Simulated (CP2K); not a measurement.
**BCl2F (dichlorofluoroborane) at GFN2-xTB**

Aim: the vertical ionisation energy of BCl2F (dichlorofluoroborane) at GFN2-xTB, from 2 runs. 

The results are computed with CP2K 2026.2.

12 further runs of the same task are left out: 6 that didn't finish, 6 set aside as unsound or not needed.

## Step 1: The system as given

BCl2F has 4 atoms, charge 0, and is taken as a singlet. As SMILES, `FB(Cl)Cl`. The shape is that of a PBE0-D4/def2-TZVP optimisation.

Bond lengths: F1–B2 1.310 Å, B2–Cl3 1.739 Å, B2–Cl4 1.739 Å. Angles: F1–B2–Cl3 119.3°, F1–B2–Cl4 119.3°, Cl3–B2–Cl4 121.5°.

## Step 2: A single-point energy at GFN2-xTB

calc.inp reads:

```
&FORCE_EVAL
  METHOD QUICKSTEP
  &DFT
    &QS
      METHOD XTB
      EPS_DEFAULT 1.0E-10
      &XTB
        GFN_TYPE TBLITE
        &TBLITE
          METHOD GFN2
        &END TBLITE
        CHECK_ATOMIC_CHARGES F
      &END XTB
    &END QS
    &POISSON
      PERIODIC NONE
      POISSON_SOLVER ANALYTIC
    &END POISSON
    # self-consistent field
    &SCF
      SCF_GUESS ATOMIC
      EPS_SCF 1.0E-07
      MAX_SCF 150
      ADDED_MOS 4
      &DIAGONALIZATION
        ALGORITHM STANDARD
      &END DIAGONALIZATION
      &MIXING
        METHOD DIRECT_P_MIXING
        ALPHA 0.4
      &END MIXING
      &SMEAR ON
        METHOD FERMI_DIRAC
        ELECTRONIC_TEMPERATURE [K] 300
      &END SMEAR
    &END SCF
    # extra output
    &PRINT
      &MOMENTS
        PERIODIC F
        REFERENCE COM
        MAX_MOMENT 1
      &END MOMENTS
      &MO ON
        ENERGIES T
        OCCUPATION_NUMBERS T
        NDIGITS 6
        &EACH
          QS_SCF 0
        &END EACH
        ADD_LAST NUMERIC
      &END MO
      &HIRSHFELD OFF
      &END HIRSHFELD
    &END PRINT
  &END DFT
  &SUBSYS
    # box in angstrom
    &CELL
      ABC 13 12 11.4
      PERIODIC NONE
    &END CELL
    &COORD
      F      6.675510     4.981270     5.023695
      B      6.569050     6.065980     5.750845
      Cl     5.011600     6.520370     6.376305
      Cl     7.988400     7.018730     6.068695
    &END COORD
  &END SUBSYS
&END FORCE_EVAL
&GLOBAL
  PROJECT calc
  RUN_TYPE ENERGY
  PRINT_LEVEL MEDIUM
&END GLOBAL
```

Launch:

```sh
$ OMP_NUM_THREADS=1 cp2k.psmp calc.inp > calc.out
```

Log, shortened:

```text
CP2K| version string:                                       CP2K version 2026.2
[...]
 GLOBAL| Method name                                                        CP2K
[...]
 GLOBAL| Run type                                                         ENERGY
[...]
                             - Atoms:                                          4
[...]
                             - Spherical basis functions:                     26
[...]
 Number of electrons:                                                         24
[...]
  *** SCF run converged in    18 steps ***
[...]
  Fermi energy:                                                -0.31589145853586
[...]
 TB_DIPOLE| Moment [Debye]         -0.00289372       0.02947361       0.01974605
 TB_DIPOLE| Derivative [a.u.]       0.00000000       0.00000000       0.00000000
[...]
 ENERGY| Total FORCE_EVAL ( QS ) energy [hartree]            -15.166183798390177
[...]
```

Run time: 0.2 s. Hardware: 1 thread of Arm Neoverse V2, shared host.

## Step 3: The doublet cation, same level

calc.inp reads:

```
&GLOBAL
 PROJECT_NAME calc
 RUN_TYPE ENERGY
 PRINT_LEVEL MEDIUM
&END GLOBAL

&FORCE_EVAL
 METHOD QUICKSTEP
 &DFT
  CHARGE 1
  MULTIPLICITY 2
  LSD T
  ! Quickstep
  &QS
   METHOD XTB
   EPS_DEFAULT 1.0E-10
   &XTB
    GFN_TYPE TBLITE
    &TBLITE
     METHOD GFN2
    &END TBLITE
    CHECK_ATOMIC_CHARGES F
   &END XTB
  &END QS
  &POISSON
   PERIODIC NONE
   POISSON_SOLVER ANALYTIC
  &END POISSON
  &SCF
   SCF_GUESS ATOMIC
   EPS_SCF 1.0E-07
   MAX_SCF 150
   ADDED_MOS 4
   &DIAGONALIZATION
    ALGORITHM STANDARD
   &END DIAGONALIZATION
   &MIXING
    METHOD DIRECT_P_MIXING
    ALPHA 0.4
   &END MIXING
   &SMEAR ON
    METHOD FERMI_DIRAC
    ELECTRONIC_TEMPERATURE [K] 300
    FIXED_MAGNETIC_MOMENT 1.0
   &END SMEAR
  &END SCF
  &PRINT
   &MOMENTS
    PERIODIC F
    REFERENCE COM
    MAX_MOMENT 1
   &END MOMENTS
   &MO ON
    ENERGIES T
    OCCUPATION_NUMBERS T
    NDIGITS 6
    &EACH
     QS_SCF 0
    &END EACH
    ADD_LAST NUMERIC
   &END MO
   &HIRSHFELD OFF
   &END HIRSHFELD
  &END PRINT
 &END DFT
 ! structure
 &SUBSYS
  ! box in angstrom
  &CELL
   ABC [angstrom] 13 12 11.4
   PERIODIC NONE
  &END CELL
  &COORD
   F      6.675510     4.981270     5.023695
   B      6.569050     6.065980     5.750845
   Cl     5.011600     6.520370     6.376305
   Cl     7.988400     7.018730     6.068695
  &END COORD
 &END SUBSYS
&END FORCE_EVAL
```

Launch:

```sh
$ OMP_NUM_THREADS=1 cp2k.psmp -i calc.inp -o calc.out
```

Log, shortened:

```text
CP2K| version string:                                       CP2K version 2026.2
[...]
 GLOBAL| Method name                                                        CP2K
[...]
 GLOBAL| Run type                                                         ENERGY
[...]
                             - Atoms:                                          4
[...]
                             - Spherical basis functions:                     26
[...]
 Number of electrons:                                                         12
[...]
  *** SCF run converged in    21 steps ***
[...]
  Fermi energy:                                                -0.63172649090633
[...]
 TB_DIPOLE| Moment [Debye]         -0.11957697       1.21837799       0.81675234
 TB_DIPOLE| Derivative [a.u.]       0.00000000       0.00000000       0.00000000
[...]
 ENERGY| Total FORCE_EVAL ( QS ) energy [hartree]            -14.587125221443166
[...]
```

It took 0.22 s on 1 thread of Arm Neoverse V2, shared host.

## Step 4: Results

Level: GFN2-xTB.

| quantity | value |
| --- | --- |
| singlet BCl2F: total energy | -15.16618 Eh |
| singlet BCl2F: dipole moment (from atomic charges alone) | 0.04 D |
| singlet BCl2F: HOMO energy | -12.50 eV |
| singlet BCl2F: LUMO energy | -7.70 eV |
| singlet BCl2F: HOMO–LUMO gap | 4.80 eV |
| singlet BCl2F: dispersion energy | -5.95 kJ/mol |
| doublet cation: total energy | -14.58713 Eh |
| doublet cation: HOMO energy (highest over α and β) | -19.29 eV |
| doublet cation: LUMO energy (lowest over α and β) | -19.17 eV |
| doublet cation: dispersion energy | -5.38 kJ/mol |
| vertical ionisation energy (to the doublet cation) | 15.757 eV |

In words: The vertical ionisation energy comes to 15.76 eV (1520 kJ/mol). No empirical shift is applied, and without it xTB methods put this difference several eV too high. The dipole (singlet BCl2F) comes from point charges on the atoms alone, without atomic dipoles, so it is partial.
